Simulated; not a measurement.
# SbRh2: a trial structure relaxed, part 2 of 3

Aim: relax SbRh2 from this start, AlB2 type (P6/mmm, No. 191), and see where it ends.

DFT PBE, scalar-relativistic, plane waves, PAW. Earlier steps stand in the parts before.

## 4. Rough relaxation on the coarse mesh

File input.yaml:

```yaml
crystal:
  lattice:
    - [4.414882211, 0.0, 0.0]
    - [-2.2074411055, 3.8234001494, 0.0]
    - [0.0, 0.0, 3.0474641012]
  atoms:
    - { symbol: Sb, position: [0.0, 0.0, 0.0] }
    - { symbol: Rh, position: [0.3333333333, 0.6666666667, 0.5] }
    - { symbol: Rh, position: [0.6666666667, 0.3333333333, 0.5] }
basis:
  ecutwfc: 420
kpoints:
  mp_grid: { grid: [6, 6, 6] }
hamiltonian:
  xc: pbe
scf:
  occupations: { method: gaussian, width: 0.1 }
  lower_state_search: "off"
output:
  forces: true
  stress: true
  eigenvalues: true
relax:
  adjacent_minimum: "off"
  f_tol: 0.04
  max_steps: 70
  cell: { stress_tol: 0.4 }
```

Command:

```bash
$ dft run input.yaml --threads 1 --pin off --max-ram 2560MiB --backend cpu --events-out ev --progress --plain --runs-dir out
```

The log of the run:

```text
Warning: RAYON_NUM_THREADS=1 ignored (pool sized by the plan → 1); use --threads N
Engine: dft, x86_64-unknown-linux-gnu
Pseudopotentials: kind: paw
Pseudopotential: Sb, paw, valence charge 15, recommended cutoff 420 eV (normal), Sb.paw
Pseudopotential: Rh, paw, valence charge 17, recommended cutoff 420 eV (normal), Rh.paw
Functional definition: PBE
  parameter kappa = 0.804
  parameter beta = 0.06672455060314922
  exchange = pbe_x(kappa = kappa, mu = beta*pi^2/3)
  correlation = pbe_c(beta = beta)
Crystal: 3 atoms, lattice volume = 51.441 Å³
Basis set: ecut = 420 eV, 1001 PW (Γ), exchange–correlation on 60×60×48 points (8 copies of the dense FFT grid, shifted against one another)
Bands: 30, of which v1, the nominal top of the filled ones, is band 25 counted from 1 (24 counted from 0)
Symmetry: 24 space group operations
Space group: P6/mmm (ITA 191), of the structure as read, at distance tolerance 3.7e-5 Å
k-points: 28 of 216
Non-local potential: Sb, projectors of the file, l = 0: 2, l = 1: 2, l = 2: 2, l = 3: 2
Non-local potential: Rh, projectors of the file, l = 0: 3, l = 1: 2, l = 2: 2, l = 3: 1
PAW form: soft (Blöchl's): semilocal exchange-correlation on the pseudo side does not see the compensation charge
PAW one-centre angular grid: Sb, 590 points (default); XC on 64 Gauss nodes
PAW one-centre angular grid: Rh, 590 points (default); XC on 64 Gauss nodes
Initial density: superposition of atomic densities (neutral atoms: chi_scale 0, normalization atom), corrected by the library's trained network
Initial wavefunctions: pseudopotential atomic-orbital guess
Functional: x = pbe(κ = 0.804, μ = 0.2195149727645171), c = pbe(β = 0.06672455060314922)
SCF iter   1: F=—  HF=-19289.778837 eV  |F-HF|=—  |Δ(HF+E_count)|=         —  Δρ=1.12e-2  dr2=2.64e-2  ethr=1.77e-3  ⟨swp⟩=6.0  Hψ=3327  notcnv=0
preconditioner: auto → Kerker (q_TF=auto, 2.706 Å⁻¹)  [metal: Δε(μ)=0.086 eV  Ē_g=14.967 eV  σ=0.100 eV  W_gap=0.39  n_scr=20 (ndim 8)  ℏωp=29.7 eV  f_vac=0.000  D(μ)=2.73/eV (n_scr^D=26)]
SCF iter   2: F=—  HF=-19289.776237 eV  |F-HF|=—  |Δ(HF+E_count)|=   2.60e-3  Δρ=4.89e-3  dr2=6.13e-3  ethr=5.38e-5  ⟨swp⟩=1.8  Hψ=1172  notcnv=0
SCF iter   3: F=—  HF=-19289.775636 eV  |F-HF|=—  |Δ(HF+E_count)|=   6.01e-4  Δρ=9.52e-4  dr2=2.75e-4  ethr=1.25e-5  ⟨swp⟩=2.2  Hψ=1418  notcnv=0  defer=1
SCF iter   4: F=—  HF=-19289.775632 eV  |F-HF|=—  |Δ(HF+E_count)|=   4.38e-6  Δρ=2.32e-4  dr2=1.85e-5  ethr=5.61e-7  ⟨swp⟩=2.2  Hψ=1163  notcnv=0  defer=1
SCF iter   5: F=—  HF=-19289.775620 eV  |F-HF|=—  |Δ(HF+E_count)|=   1.20e-5  Δρ=5.96e-5  dr2=1.71e-6  ethr=3.78e-8  ⟨swp⟩=2.4  Hψ=1348  notcnv=0  defer=1
SCF iter   6: F=—  HF=-19289.775619 eV  |F-HF|=—  |Δ(HF+E_count)|=   2.38e-7  Δρ=2.64e-5  dr2=2.26e-7  ethr=3.48e-9  ⟨swp⟩=2.1  Hψ=1240  notcnv=0  defer=1
SCF iter   7: F=-19289.775619 eV  HF=-19289.775619 eV  |F-HF|=4.18e-9  |Δ(HF+E_count)|=   3.47e-8  Δρ=3.02e-6  dr2=7.13e-9  ethr=2.04e-10  ⟨swp⟩=6.5  Hψ=2974  notcnv=0
SCF 1 converged in 7 iterations: F = -19289.775619 eV  dr2 = 7.13e-9
relax step   1: F+E_penalty+E_count = -19289.77561942 eV  Δ(F+E_penalty+E_count) = +0.000e0 eV  max|allowed force component| = 5.551e-17 eV/Å  Δτ_max = 0.0000 Å  P = +1.269 GPa  Ω = 51.441 Å³  (7 SCF iters, dr2 threshold 1.00e-7 eV, accepted)
Crystal: 3 atoms, lattice volume = 53.478 Å³
Basis set: ecut = 420 eV, 1049 PW (Γ), exchange–correlation on 60×60×48 points (8 copies of the dense FFT grid, shifted against one another)
Initial density: handed on by an earlier stage of this run
Initial wavefunctions: those handed on with the density
iter 1 solved again at ethr=3.66e-5 eV; its pass at ethr=3.10e-3 eV (dr2=1.79e-2 eV) is discarded
SCF iter   1: F=—  HF=-19289.789918 eV  |F-HF|=—  |Δ(HF+E_count)|=         —  Δρ=5.85e-3  dr2=1.89e-2  ethr=3.66e-5  ⟨swp⟩=1.8  Hψ=4435  notcnv=0
preconditioner: auto → Kerker (q_TF=auto, 2.689 Å⁻¹)  [metal: Δε(μ)=0.063 eV  Ē_g=6.876 eV  σ=0.100 eV  W_gap=0.33  n_scr=20 (ndim 8)  ℏωp=24.4 eV  f_vac=0.000  D(μ)=1.93/eV (n_scr^D=8)]
SCF iter   2: F=—  HF=-19289.787838 eV  |F-HF|=—  |Δ(HF+E_count)|=   2.08e-3  Δρ=2.99e-3  dr2=5.04e-3  ethr=3.66e-5  ⟨swp⟩=1.0  Hψ=840  notcnv=0
SCF iter   3: F=—  HF=-19289.787165 eV  |F-HF|=—  |Δ(HF+E_count)|=   6.73e-4  Δρ=6.91e-4  dr2=3.70e-4  ethr=1.03e-5  ⟨swp⟩=2.2  Hψ=1002  notcnv=0
SCF iter   4: F=—  HF=-19289.787076 eV  |F-HF|=—  |Δ(HF+E_count)|=   8.90e-5  Δρ=1.73e-4  dr2=2.05e-5  ethr=7.56e-7  ⟨swp⟩=2.3  Hψ=1114  notcnv=0
SCF iter   5: F=—  HF=-19289.787081 eV  |F-HF|=—  |Δ(HF+E_count)|=   4.74e-6  Δρ=3.58e-5  dr2=8.62e-7  ethr=4.19e-8  ⟨swp⟩=2.0  Hψ=1148  notcnv=0
SCF iter   6: F=-19289.787081 eV  HF=-19289.787081 eV  |F-HF|=1.37e-7  |Δ(HF+E_count)|=   7.18e-8  Δρ=1.36e-5  dr2=1.76e-7  ethr=6.12e-10  ⟨swp⟩=5.3  Hψ=3296  notcnv=0
SCF 2 converged in 6 iterations: F = -19289.787081 eV  dr2 = 1.76e-7
relax step   2: F+E_penalty+E_count = -19289.78708101 eV  Δ(F+E_penalty+E_count) = -1.146e-2 eV  max|allowed force component| = 8.943e-17 eV/Å  Δτ_max = 0.0000 Å  P = -2.723 GPa  Ω = 53.478 Å³  energy of the carried Pulay correction = -8.535e-4 eV  (6 SCF iters, dr2 threshold 3.00e-7 eV, accepted)
Crystal: 3 atoms, lattice volume = 52.493 Å³
Basis set: ecut = 420 eV, 1013 PW (Γ), exchange–correlation on 60×60×48 points (8 copies of the dense FFT grid, shifted against one another)
iter 1 solved again at ethr=5.66e-6 eV; its pass at ethr=3.10e-3 eV (dr2=2.77e-3 eV) is discarded
SCF iter   1: F=—  HF=-19289.798193 eV  |F-HF|=—  |Δ(HF+E_count)|=         —  Δρ=2.10e-3  dr2=2.76e-3  ethr=5.66e-6  ⟨swp⟩=2.1  Hψ=4332  notcnv=0
preconditioner: auto → Kerker (q_TF=auto, 2.697 Å⁻¹)  [metal: Δε(μ)=0.075 eV  Ē_g=14.847 eV  σ=0.100 eV  W_gap=0.38  n_scr=20 (ndim 8)  ℏωp=29.4 eV  f_vac=0.000  D(μ)=2.30/eV (n_scr^D=20)]
SCF iter   2: F=—  HF=-19289.797800 eV  |F-HF|=—  |Δ(HF+E_count)|=   3.93e-4  Δρ=9.81e-4  dr2=6.50e-4  ethr=5.64e-6  ⟨swp⟩=1.0  Hψ=840  notcnv=0
SCF iter   3: F=—  HF=-19289.797696 eV  |F-HF|=—  |Δ(HF+E_count)|=   1.04e-4  Δρ=2.50e-4  dr2=3.51e-5  ethr=1.33e-6  ⟨swp⟩=2.1  Hψ=993  notcnv=0
SCF iter   4: F=—  HF=-19289.797687 eV  |F-HF|=—  |Δ(HF+E_count)|=   9.44e-6  Δρ=5.67e-5  dr2=1.81e-6  ethr=7.16e-8  ⟨swp⟩=2.4  Hψ=1308  notcnv=0
iter 5 did not close the SCF: its close was put off for the readings that it lacked (scf_convergence_deferred on its scf_iter line)
SCF iter   5: F=-19289.797687 eV  HF=-19289.797687 eV  |F-HF|=6.11e-8  |Δ(HF+E_count)|=   1.39e-7  Δρ=1.41e-5  dr2=1.45e-7  ethr=3.70e-9  ⟨swp⟩=2.2  Hψ=1206  notcnv=0
SCF iter   6: F=-19289.797687 eV  HF=-19289.797687 eV  |F-HF|=1.65e-8  |Δ(HF+E_count)|=   2.26e-8  Δρ=5.94e-6  dr2=2.28e-8  ethr=2.95e-10  ⟨swp⟩=2.3  Hψ=2796  notcnv=0
SCF 3 converged in 6 iterations: F = -19289.797687 eV  dr2 = 2.28e-8
relax step   3: F+E_penalty+E_count = -19289.79768668 eV  Δ(F+E_penalty+E_count) = -1.061e-2 eV  max|allowed force component| = 1.295e-16 eV/Å  Δτ_max = 0.0000 Å  P = -0.471 GPa  Ω = 52.493 Å³  energy of the carried Pulay correction = -3.948e-4 eV  (6 SCF iters, dr2 threshold 3.00e-7 eV, accepted)
Crystal: 3 atoms, lattice volume = 52.348 Å³
iter 1 solved again at ethr=5.13e-8 eV; its pass at ethr=3.10e-3 eV (dr2=2.52e-5 eV) is discarded
SCF iter   1: F=—  HF=-19289.798010 eV  |F-HF|=—  |Δ(HF+E_count)|=         —  Δρ=2.09e-4  dr2=2.59e-5  ethr=5.13e-8  ⟨swp⟩=2.1  Hψ=3821  notcnv=0
preconditioner: auto → Kerker (q_TF=auto, 2.698 Å⁻¹)  [metal: Δε(μ)=0.068 eV  Ē_g=14.864 eV  σ=0.100 eV  W_gap=0.34  n_scr=20 (ndim 8)  ℏωp=29.5 eV  f_vac=0.000  D(μ)=2.31/eV (n_scr^D=20)]
SCF iter   2: F=—  HF=-19289.798004 eV  |F-HF|=—  |Δ(HF+E_count)|=   5.82e-6  Δρ=1.01e-4  dr2=5.82e-6  ethr=5.13e-8  ⟨swp⟩=1.0  Hψ=840  notcnv=0
iter 3 did not close the SCF: its close was put off for the readings that it lacked (scf_convergence_deferred on its scf_iter line)
SCF iter   3: F=-19289.798004 eV  HF=-19289.798004 eV  |F-HF|=4.95e-8  |Δ(HF+E_count)|=   6.11e-7  Δρ=2.03e-5  dr2=1.42e-7  ethr=1.19e-8  ⟨swp⟩=2.1  Hψ=1027  notcnv=0
iter 4 did not close the SCF: its close was put off for the readings that it lacked (scf_convergence_deferred on its scf_iter line)
SCF iter   4: F=-19289.798004 eV  HF=-19289.798004 eV  |F-HF|=1.56e-9  |Δ(HF+E_count)|=   1.42e-9  Δρ=2.86e-6  dr2=4.18e-9  ethr=2.90e-10  ⟨swp⟩=2.3  Hψ=1270  notcnv=0
iter 5 did not close the SCF: its close was put off for the readings that it lacked (scf_convergence_deferred on its scf_iter line)
SCF iter   5: F=-19289.798004 eV  HF=-19289.798004 eV  |F-HF|=4.58e-10  |Δ(HF+E_count)|=  6.18e-10  Δρ=8.87e-7  dr2=6.11e-10  ethr=8.52e-12  ⟨swp⟩=2.1  Hψ=1176  notcnv=0
SCF iter   6: F=-19289.798004 eV  HF=-19289.798004 eV  |F-HF|=7.28e-12  |Δ(HF+E_count)|=  7.28e-11  Δρ=2.41e-7  dr2=1.93e-11  ethr=1.25e-12  ⟨swp⟩=1.0  Hψ=2174  notcnv=0
SCF 4 converged in 6 iterations: F = -19289.798004 eV  dr2 = 1.93e-11
relax step   4: F+E_penalty+E_count = -19289.79800372 eV  Δ(F+E_penalty+E_count) = -3.170e-4 eV  max|allowed force component| = 5.551e-17 eV/Å  Δτ_max = 0.0000 Å  P = -0.032 GPa  Ω = 52.348 Å³  energy of the carried Pulay correction = -3.164e-4 eV  (6 SCF iters, dr2 threshold 3.00e-7 eV, accepted)
Initial wavefunctions: pseudopotential atomic-orbital guess (no wavefunctions were taken with the density)
iter 1 solved again at ethr=8.22e-8 eV; its pass at ethr=3.10e-3 eV (dr2=4.03e-5 eV) is discarded
SCF iter   1: F=—  HF=-19289.797959 eV  |F-HF|=—  |Δ(HF+E_count)|=         —  Δρ=4.48e-4  dr2=2.34e-6  ethr=8.22e-8  ⟨swp⟩=3.2  Hψ=5313  notcnv=0
SCF iter   2: F=—  HF=-19289.798242 eV  |F-HF|=—  |Δ(HF+E_count)|=   2.83e-4  Δρ=2.28e-4  dr2=6.04e-7  ethr=4.77e-9  ⟨swp⟩=1.8  Hψ=939  notcnv=0
SCF iter   3: F=—  HF=-19289.798336 eV  |F-HF|=—  |Δ(HF+E_count)|=   9.45e-5  Δρ=3.11e-6  dr2=2.12e-9  ethr=1.23e-9  ⟨swp⟩=1.7  Hψ=916  notcnv=0
iter 4 did not close the SCF: its close was put off for the readings that it lacked (scf_convergence_deferred on its scf_iter line)
SCF iter   4: F=-19289.798336 eV  HF=-19289.798336 eV  |F-HF|=0.00e0  |Δ(HF+E_count)|=  1.24e-10  Δρ=9.70e-7  dr2=2.05e-10  ethr=4.33e-12  ⟨swp⟩=2.0  Hψ=1302  notcnv=0
iter 5 did not close the SCF: its close was put off for the readings that it lacked (scf_convergence_deferred on its scf_iter line)
SCF iter   5: F=-19289.798336 eV  HF=-19289.798336 eV  |F-HF|=1.46e-11  |Δ(HF+E_count)|=  8.73e-11  Δρ=1.74e-7  dr2=2.15e-11  ethr=1.00e-12  ⟨swp⟩=2.0  Hψ=1033  notcnv=0
SCF iter   6: F=-19289.798336 eV  HF=-19289.798336 eV  |F-HF|=0.00e0  |Δ(HF+E_count)|=  3.64e-12  Δρ=6.94e-8  dr2=2.89e-12  ethr=1.00e-12  ⟨swp⟩=2.0  Hψ=2381  notcnv=0
SCF 5 converged in 6 iterations: F = -19289.798336 eV  dr2 = 2.89e-12
relax step   5: F+E_penalty+E_count = -19289.79833633 eV  Δ(F+E_penalty+E_count) = -3.326e-4 eV  max|allowed force component| = 1.850e-17 eV/Å  Δτ_max = 0.0000 Å  P = -0.027 GPa  Ω = 52.348 Å³  stress off target by 6.34e-2 GPa  SCF on the basis re-selected at this cell (its energy is not comparable with the rows above)  (6 SCF iters)
basis re-selected at this cell: Δ(F+E_penalty+E_count) = -3.326e-4 eV, ΔP = +0.006 GPa vs the last step (what re-selecting the basis moved, of the pressure what is left beyond the Pulay correction that the steps carried, after the strain that the cell walked since its last selection, with what the two solves' SCF thresholds leave and, on support functions, any second-order correction that the steps lacked; it is no measure of the basis error at this ecutwfc). This SCF's stress stands 6.34e-2 GPa from its target on what of the cell is left free (relax.cell.stress_tol is 4.00e-1 GPa) and its largest allowed force component is 1.85e-17 eV/Å (relax.f_tol is 4.00e-2 eV/Å): within both
SCF converged after 6 iterations
Free energy (F): -19289.798336 eV
Harris-Foulkes:  -19289.798336 eV  (|F-HF|=0.00e0)
Internal energy: -19289.786782 eV  (E = F + TS)
E sigma→0 (E₀):  -19289.792559 eV
Entropy (-TS):   -0.011555 eV (-3.852 meV/atom)
Fermi energy:    17.762466 eV
--- Per-component energies (eV) ---
  E_band       = -366.210679
  E_kinetic    = 1358.269304
  E_local      = -4926.208757  (includes V_loc(G=0)·N_el)
  E_nonlocal   = 1078.463710
  E_hartree    = 1910.049073
  E_xc         = -582.171906
  E_vxc        = -653.297286  (∫ρ·V_xc dr)
  E_paw        = -11753.514843  (= ΣΔE_a)
  E_vpaw       = -1043.537562  (= ΣTr[D̂ρ^β])
  E_aug_tail   = 0.001799  (compensation charges beyond the density's cutoff)
  E_ewald      = -6374.675162
  E_smearing   = -0.011555  (= −TS)
  E_closure    = 0.000000  (closes the sum)
  Σ components = -19289.798336   (vs F -19289.798336, Δ=0.00e0)
--- Forces (eV/Å), atoms counted from 1 ---
  atom   1  Sb     0.00000000    -0.00000000     0.00000000
  atom   2  Rh     0.00000000    -0.00000000     0.00000000
  atom   3  Rh     0.00000000     0.00000000     0.00000000
  max |Σ_I F_I| component: 9.25e-18 eV/Å
--- Stress (GPa, compression-positive) ---
       -0.063425       0.000000       0.000000
        0.000000      -0.063425       0.000000
        0.000000       0.000000       0.046466
  P = ⅓ Tr σ = -0.0268 GPa (-0.268 kbar)
--- Band table (eV; the first three rows and the last of 28) ---
  k-point 0: bands = ["-60.4811", "-60.3582", "-28.7550", "-28.7550", "-28.2820", "-28.2820", "-28.0435", "-27.9327", "-11.6820", "-11.5632", "-11.5632", "-11.5327", "-11.5327", "5.7659", "13.1039", "13.1039", "13.8976", "15.0236", "15.0236", "15.6087", "15.6087", "15.8250", "17.2749", "17.2749", "18.3499", "20.4659", "20.4659", "20.8086", "21.9501", "21.9501"]
  k-point 1: bands = ["-60.4800", "-60.3572", "-28.7530", "-28.7530", "-28.2808", "-28.2808", "-28.0629", "-27.9493", "-11.6456", "-11.5747", "-11.5747", "-11.5324", "-11.5324", "6.2058", "13.3632", "13.3632", "13.8455", "14.8933", "14.8933", "15.3732", "15.3732", "16.3377", "16.8791", "16.8791", "18.0335", "19.4501", "20.6705", "20.6705", "22.7700", "22.7700"]
  k-point 2: bands = ["-60.4777", "-60.3552", "-28.7491", "-28.7491", "-28.2783", "-28.2783", "-28.1016", "-27.9826", "-11.5977", "-11.5977", "-11.5723", "-11.5316", "-11.5316", "7.4792", "12.4449", "14.0622", "14.0622", "14.4058", "14.4058", "15.2773", "15.2773", "16.0112", "16.0112", "17.2404", "17.5743", "19.9927", "20.9998", "20.9998", "24.5902", "24.5902"]
  k-point 27: bands = ["-60.4156", "-60.4156", "-28.8042", "-28.5136", "-28.5136", "-28.2178", "-28.0600", "-28.0600", "-11.6096", "-11.6096", "-11.5338", "-11.5271", "-11.5271", "8.9180", "11.4558", "13.2851", "13.2851", "14.4392", "14.4392", "15.4198", "16.0076", "17.0461", "17.0461", "17.2069", "18.4532", "19.1428", "19.1428", "19.8860", "19.8860", "25.3405"]
--- Relaxed structure (4 steps of the walk, 4 accepted, 1 SCFs on fresh bases) ---
  F+E_penalty+E_count = -19289.79833633 eV   max|allowed force component| = 1.850e-17 eV/Å   (the final SCF, on the basis selected at the relaxed cell)
  cell:  # Å, volume = 52.3477 Å³
    - [4.383015503081349, 0.0, 0.0]
    - [-2.1915077515406747, 3.79580277084948, 0.0]
    - [0.0, 0.0, 3.146452421118224]
  atoms:
    - { symbol: Sb, position: [7.645519482734992e-35, 5.596908711619737e-35, 0.0] }
    - { symbol: Rh, position: [0.3333333333333333, 0.6666666666666666, 0.5] }
    - { symbol: Rh, position: [0.6666666666666666, 0.3333333333333333, 0.5] }
```

Wall time 6.2 s (1 thread of Intel Xeon 6975P-C (Granite Rapids), shared host); peak memory 0.41 GiB.

Step by step:

| step | E - E(step 1) (eV/cell) | largest force component (eV/Å) | pressure (GPa) | volume (Å³) |
| --- | --- | --- | --- | --- |
| 1 | 0.0000 | 0.0000 | 1.27 | 51.44 |
| 2 | -0.0115 | 0.0000 | -2.72 | 53.48 |
| 3 | -0.0221 | 0.0000 | -0.47 | 52.49 |
| 4 | -0.0224 | 0.0000 | -0.03 | 52.35 |
| 5 | -0.0227 | 0.0000 | -0.03 | 52.35 |

Step 1 is the start. Step 5 repeats the geometry before it on a plane-wave basis chosen anew for that cell, so its energy need not be comparable with the rows above.

|  | before | after | change |
| --- | --- | --- | --- |
| a (Å) | 4.415 | 4.383 | -0.7 % |
| b (Å) | 4.415 | 4.383 | -0.7 % |
| c (Å) | 3.047 | 3.146 | +3.2 % |
| volume (Å³/atom) | 17.15 | 17.45 | +1.8 % |
| shortest distance (Å) | 2.549 | 2.531 | -0.7 % |
| space group (0.01 Å) | P6/mmm | P6/mmm | same |

Forces and stress were held to the start's 24 operations: a distortion of lower symmetry was not tested.

(Continued in part 3 of 3.)
